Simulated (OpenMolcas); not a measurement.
# Er³⁺ with 6 ligands (oxide): CASSCF levels and susceptibility

Aim: the ligand-field states of Er³⁺ in this surrounding, its lowest levels with spin-orbit coupling and its magnetic susceptibility.

The numbers are computed with OpenMolcas 26.06 (state-averaged CASSCF, spin-orbit coupling by RASSI with atomic mean-field integrals), except any that are marked as measured or tabulated.

**1. The atom as given**

| Property | Result |
| --- | --- |
| Species | Er³⁺ (erbium, Z = 68, 65 electrons) |
| Basis | ANO-RCC-VDZP [7s6p4d2f1g], 152 functions with the ligands |
| Scalar Hamiltonian | DKH2, point nucleus |
| Inactive shells | 1s 2s 2p 3s 3p 3d 4s 4p 4d 5s 5p of the metal, and all ligand shells |
| Active space | 11 electrons in 7 orbitals (4f) |
| Some configurations of this space | 4f¹¹ |
| Orbitals | optimised for the highest spin of each parity, averaged over all roots |

Outer shells as boxes (Hund's rule):

4f11
```
4f [↑↓][↑↓][↑↓][↑↓][↑ ][↑ ][↑ ]
```

Er³⁺ is taken with 6 ligands (oxide) in trigonal prism coordination (D3h) at 2.11 Å, a polar angle of 46.6° against the regular 49.1°. A charge of +1.5 e stands 2.6 Å behind each ligand. Ligand basis ANO-RCC-VDZP. The distances are assumed, not relaxed.

```xyz
7

Er    0.0000    0.0000    0.0000
O     1.5342    0.0000    1.4486
O    -0.7671    1.3287    1.4486
O    -0.7671   -1.3287    1.4486
O     1.5342    0.0000   -1.4486
O    -0.7671    1.3287   -1.4486
O    -0.7671   -1.3287   -1.4486
```

Each step is its own input file, run in one work folder so that later steps find the files of earlier ones. Labels, J, g values, rates, χT and fits are worked out afterwards by a script from the matrices that RASSI stores.

**2. GATEWAY and SEWARD: basis and integrals**

a.inp

```
&GATEWAY
Coord
7

Er 0.0 0.0 0.0
O 1.534211 0.000000 1.448550
O -0.767105 1.328665 1.448550
O -0.767105 -1.328665 1.448550
O 1.534211 0.000000 -1.448550
O -0.767105 1.328665 -1.448550
O -0.767105 -1.328665 -1.448550
Basis=Er.ANO-RCC-VDZP,O.ANO-RCC-VDZP
Group=NoSym
NoMove
AngMom=0.0 0.0 0.0
AMFI
RICD
XField
6 Angstrom 0
3.424708 0.000000 3.233493 1.500000
-1.712353 2.965883 3.233494 1.500000
-1.712353 -2.965883 3.233494 1.500000
3.424708 0.000000 -3.233493 1.500000
-1.712353 2.965883 -3.233494 1.500000
-1.712353 -2.965883 -3.233494 1.500000
&SEWARD
```

The run is started by

```sh
OMP_NUM_THREADS=1 MOLCAS_MEM=2457 MOLCAS_PROJECT=a pymolcas a.inp > a.log
```

What it wrote:

```text
Basis set label: ER.ANO-RCC...7S6P4D2F1G.

      Electronic valence basis set:
      ------------------
      Associated Effective Charge  68.000000 au
      Associated Actual Charge     68.000000 au
      Nuclear Model: Point charge

      Shell  nPrim  nBasis  Cartesian Spherical Contaminant
         s      25       7        X
         p      22       6        X
         d      15       4                 X
         f      11       2                 X
         g       4       1                 X
                  Relativistic Douglas-Kroll-Hess integrals:
                    - DKH order of Hamiltonian: 2
                    - DKH order of Properties : 0
                  Atomic mean-field integrals
```

**3. Reference wave functions, quartets, 35 roots**

a.inp

```
&RASSCF
FileOrb=start.orb
Symmetry=1
Spin=4
nActEl=11 0 0
Inactive=57
Ras2=7
CIRoot=35 35 1
SDav=35
CIMx=300
Iter=150 100
PrWF=0.3
OrbListing=Nothing
MaxOrb=0
LevShft=1.0
>>> COPY $Project.JobIph JOB001
```

The run is started by

```sh
OMP_NUM_THREADS=1 MOLCAS_MEM=2457 MOLCAS_PROJECT=a pymolcas a.inp > a.log
```

start.orb holds start orbitals that the driver prepared beforehand, or those of the step before.

What it wrote:

```text
Wave function specifications:
      -----------------------------

      Number of closed shell electrons         114
      Number of electrons in active shells      11
      Max number of holes in RAS1 space          0
      Max nr of electrons in RAS3 space          0
      Number of inactive orbitals               57
      Number of active orbitals                  7
      Number of secondary orbitals              88
      Spin quantum number                      1.5
      State symmetry                             1
Orbital specifications:
      -----------------------

      Symmetry species                           1
                                                 a
      Frozen orbitals                            0
      Inactive orbitals                         57
      Active orbitals                            7
      RAS1 orbitals                              0
      RAS2 orbitals                              7
      RAS3 orbitals                              0
      Secondary orbitals                        88
      Deleted orbitals                           0
      Number of basis functions                152
      Number of CSFs                            35
      Number of root(s) required                35
      Iter CI   SX   CI       RASSCF       Energy    max ROT     max BLB   max BLB  Level Ln srch  Step   QN
          iter iter root      energy       change     param      element    value   shift minimum  type update
 Nr of preliminary CI iterations:   1
      Total energies have been shifted. Add               -13000.00 au
        1   1   11    0  -523.84664639    0.00E+00  -7.95E-02   35 109 1 -6.48E-01*  1.58   0.00    SX    NO
        2   1   12    0  -526.20352588   -2.36E+00* -6.58E-02   32 102 1 -3.56E-01*  1.06   0.00    SX    NO
        3   1   13    0  -527.06702787   -8.64E-01* -2.67E-02   32 102 1 -1.05E-01*  0.99   0.00    SX    NO
        4   1   13    0  -527.25433080   -1.87E-01*  1.75E-02   39 117 1  6.83E-02*  0.91   0.00    SX    NO
        5   1   12    0  -527.33854736   -8.42E-02*  1.91E-02   45  87 1 -3.78E-02*  0.94   2.50    LS   YES
        6   1   12    0  -527.39877341   -6.02E-02* -2.61E-02   64  76 1  6.18E-02*  0.97   2.15    QN   YES
        7   1   12    0  -527.45345180   -5.47E-02*  1.85E-02   31 101 1  2.91E-02*  0.92   1.52    QN   YES
        8   1   11    0  -527.47660755   -2.32E-02* -1.01E-02   39 117 1 -3.10E-02*  0.95   1.59    QN   YES
        9   1   11    0  -527.48709002   -1.05E-02* -5.30E-03   39 117 1 -1.58E-02*  0.95   1.57    LS   YES
       10   1   11    0  -527.48868693   -1.60E-03*  3.82E-03   58  70 1 -1.20E-02*  0.95   1.09    QN   YES
        ...
       27   1    6    0  -527.49244156   -4.80E-08* -1.79E-05   28  99 1  3.54E-05   0.96   1.91    LS   YES
       28   1    6    0  -527.49244158   -1.33E-08*  8.86E-06   43 126 1  2.37E-05   0.96   0.95    QN   YES
       29   1    6    0  -527.49244159   -1.02E-08* -1.61E-05   32  87 1  1.31E-05   0.96   2.50    QN   YES
       30   1    5    0  -527.49244159   -7.46E-09  -4.51E-06   28  99 1 -9.11E-06   0.96   1.16    QN   YES
      Convergence after 30 iterations
       31   1    5    0  -527.49244159   -9.99E-10  -4.51E-06   43 126 1 -4.14E-06   0.96   1.16    QN   YES
      Natural orbitals and occupation numbers for root  1
      sym 1:   1.323072   1.323072   1.835789   1.214074   1.835790   1.703357   1.764848
      Natural orbitals and occupation numbers for root  2
      sym 1:   1.390074   1.376025   1.609926   1.238617   1.960457   1.761384   1.663516
      Natural orbitals and occupation numbers for root  3
      sym 1:   1.570296   1.451774   1.968329   1.202498   1.429705   1.579896   1.797502
::    RASSCF root number  1 Total energy: -13527.57578774
::    RASSCF root number  2 Total energy: -13527.57564857
::    RASSCF root number  3 Total energy: -13527.57564857
::    RASSCF root number  4 Total energy: -13527.57525085
::    RASSCF root number  5 Total energy: -13527.57525085
::    RASSCF root number  6 Total energy: -13527.57479965
::    RASSCF root number  7 Total energy: -13527.57440415
::    RASSCF root number  8 Total energy: -13527.57428944
::    RASSCF root number  9 Total energy: -13527.57428250
::    RASSCF root number 10 Total energy: -13527.57390968
::    RASSCF root number 11 Total energy: -13527.57390968
::    RASSCF root number 12 Total energy: -13527.57356322
::    RASSCF root number 13 Total energy: -13527.57356322
::    RASSCF root number 14 Total energy: -13527.49401916
::    RASSCF root number 15 Total energy: -13527.49381324
::    RASSCF root number 16 Total energy: -13527.49251872
::    RASSCF root number 17 Total energy: -13527.49229849
::    RASSCF root number 18 Total energy: -13527.49198749
::    RASSCF root number 19 Total energy: -13527.49198749
::    RASSCF root number 20 Total energy: -13527.49184200
::    RASSCF root number 21 Total energy: -13527.49184200
::    RASSCF root number 22 Total energy: -13527.44672353
::    RASSCF root number 23 Total energy: -13527.44647167
::    RASSCF root number 24 Total energy: -13527.44599633
::    RASSCF root number 25 Total energy: -13527.44599633
::    RASSCF root number 26 Total energy: -13527.44484250
::    RASSCF root number 27 Total energy: -13527.44484250
::    RASSCF root number 28 Total energy: -13527.44476260
::    RASSCF root number 29 Total energy: -13527.44476260
::    RASSCF root number 30 Total energy: -13527.44427739
```

**4. Reference wave functions, doublets, 112 roots**

a.inp

```
&RASSCF
FileOrb=start.orb
Symmetry=1
Spin=2
nActEl=11 0 0
Inactive=57
Ras2=7
CIRoot=112 112 1
SDav=112
CIMx=300
Iter=150 100
PrWF=0.3
OrbListing=Nothing
MaxOrb=0
CIOnly
LevShft=1.0
>>> COPY $Project.JobIph JOB002
```

The run is started by

```sh
OMP_NUM_THREADS=1 MOLCAS_MEM=2457 MOLCAS_PROJECT=a pymolcas a.inp > a.log
```

What it wrote:

```text
Wave function specifications:
      -----------------------------

      Number of closed shell electrons         114
      Number of electrons in active shells      11
      Max number of holes in RAS1 space          0
      Max nr of electrons in RAS3 space          0
      Number of inactive orbitals               57
      Number of active orbitals                  7
      Number of secondary orbitals              88
      Spin quantum number                      0.5
      State symmetry                             1
Orbital specifications:
      -----------------------

      Symmetry species                           1
                                                 a
      Frozen orbitals                            0
      Inactive orbitals                         57
      Active orbitals                            7
      RAS1 orbitals                              0
      RAS2 orbitals                              7
      RAS3 orbitals                              0
      Secondary orbitals                        88
      Deleted orbitals                           0
      Number of basis functions                152
      Number of CSFs                           112
      Number of root(s) required               112
      Iter CI   SX   CI       RASSCF       Energy    max ROT     max BLB   max BLB  Level Ln srch  Step   QN
          iter iter root      energy       change     param      element    value   shift minimum  type update
 Nr of preliminary CI iterations:   1
        1   1    0    0-13527.36833623    0.00E+00   0.00E+00   61  73 1 -1.15E-02*  0.00   0.00    SX    NO
      Natural orbitals and occupation numbers for root  1
      sym 1:   1.549084   1.555366   1.540902   1.583401   1.540890   1.611700   1.618658
      Natural orbitals and occupation numbers for root  2
      sym 1:   1.555366   1.549084   1.540888   1.583401   1.540903   1.611700   1.618658
      Natural orbitals and occupation numbers for root  3
      sym 1:   1.567181   1.567019   1.599819   1.492036   1.596660   1.583200   1.594085
::    RASSCF root number  1 Total energy: -13527.49420645
::    RASSCF root number  2 Total energy: -13527.49420645
::    RASSCF root number  3 Total energy: -13527.49411853
::    RASSCF root number  4 Total energy: -13527.49411853
::    RASSCF root number  5 Total energy: -13527.49397328
::    RASSCF root number  6 Total energy: -13527.49396248
::    RASSCF root number  7 Total energy: -13527.49379906
::    RASSCF root number  8 Total energy: -13527.49379906
::    RASSCF root number  9 Total energy: -13527.49365125
::    RASSCF root number 10 Total energy: -13527.49365125
::    RASSCF root number 11 Total energy: -13527.49359277
::    RASSCF root number 12 Total energy: -13527.46808485
::    RASSCF root number 13 Total energy: -13527.46808485
::    RASSCF root number 14 Total energy: -13527.46770025
::    RASSCF root number 15 Total energy: -13527.46767277
::    RASSCF root number 16 Total energy: -13527.46697910
::    RASSCF root number 17 Total energy: -13527.46697910
::    RASSCF root number 18 Total energy: -13527.46636350
::    RASSCF root number 19 Total energy: -13527.46636350
::    RASSCF root number 20 Total energy: -13527.46616145
::    RASSCF root number 21 Total energy: -13527.45514399
::    RASSCF root number 22 Total energy: -13527.45490358
::    RASSCF root number 23 Total energy: -13527.45490358
::    RASSCF root number 24 Total energy: -13527.45424839
::    RASSCF root number 25 Total energy: -13527.45424839
::    RASSCF root number 26 Total energy: -13527.45332964
::    RASSCF root number 27 Total energy: -13527.45332793
::    RASSCF root number 28 Total energy: -13527.45232143
::    RASSCF root number 29 Total energy: -13527.45232143
::    RASSCF root number 30 Total energy: -13527.45141111
```

CIOnly: the orbitals of an earlier block are kept, and only the CI is solved.

[end of part 1 of 2]

Cost: the OpenMolcas run behind this (7 atoms in its input) needed 94 s of wall time on one thread of Arm Neoverse V2. The host was shared with other jobs, which can slow a run.
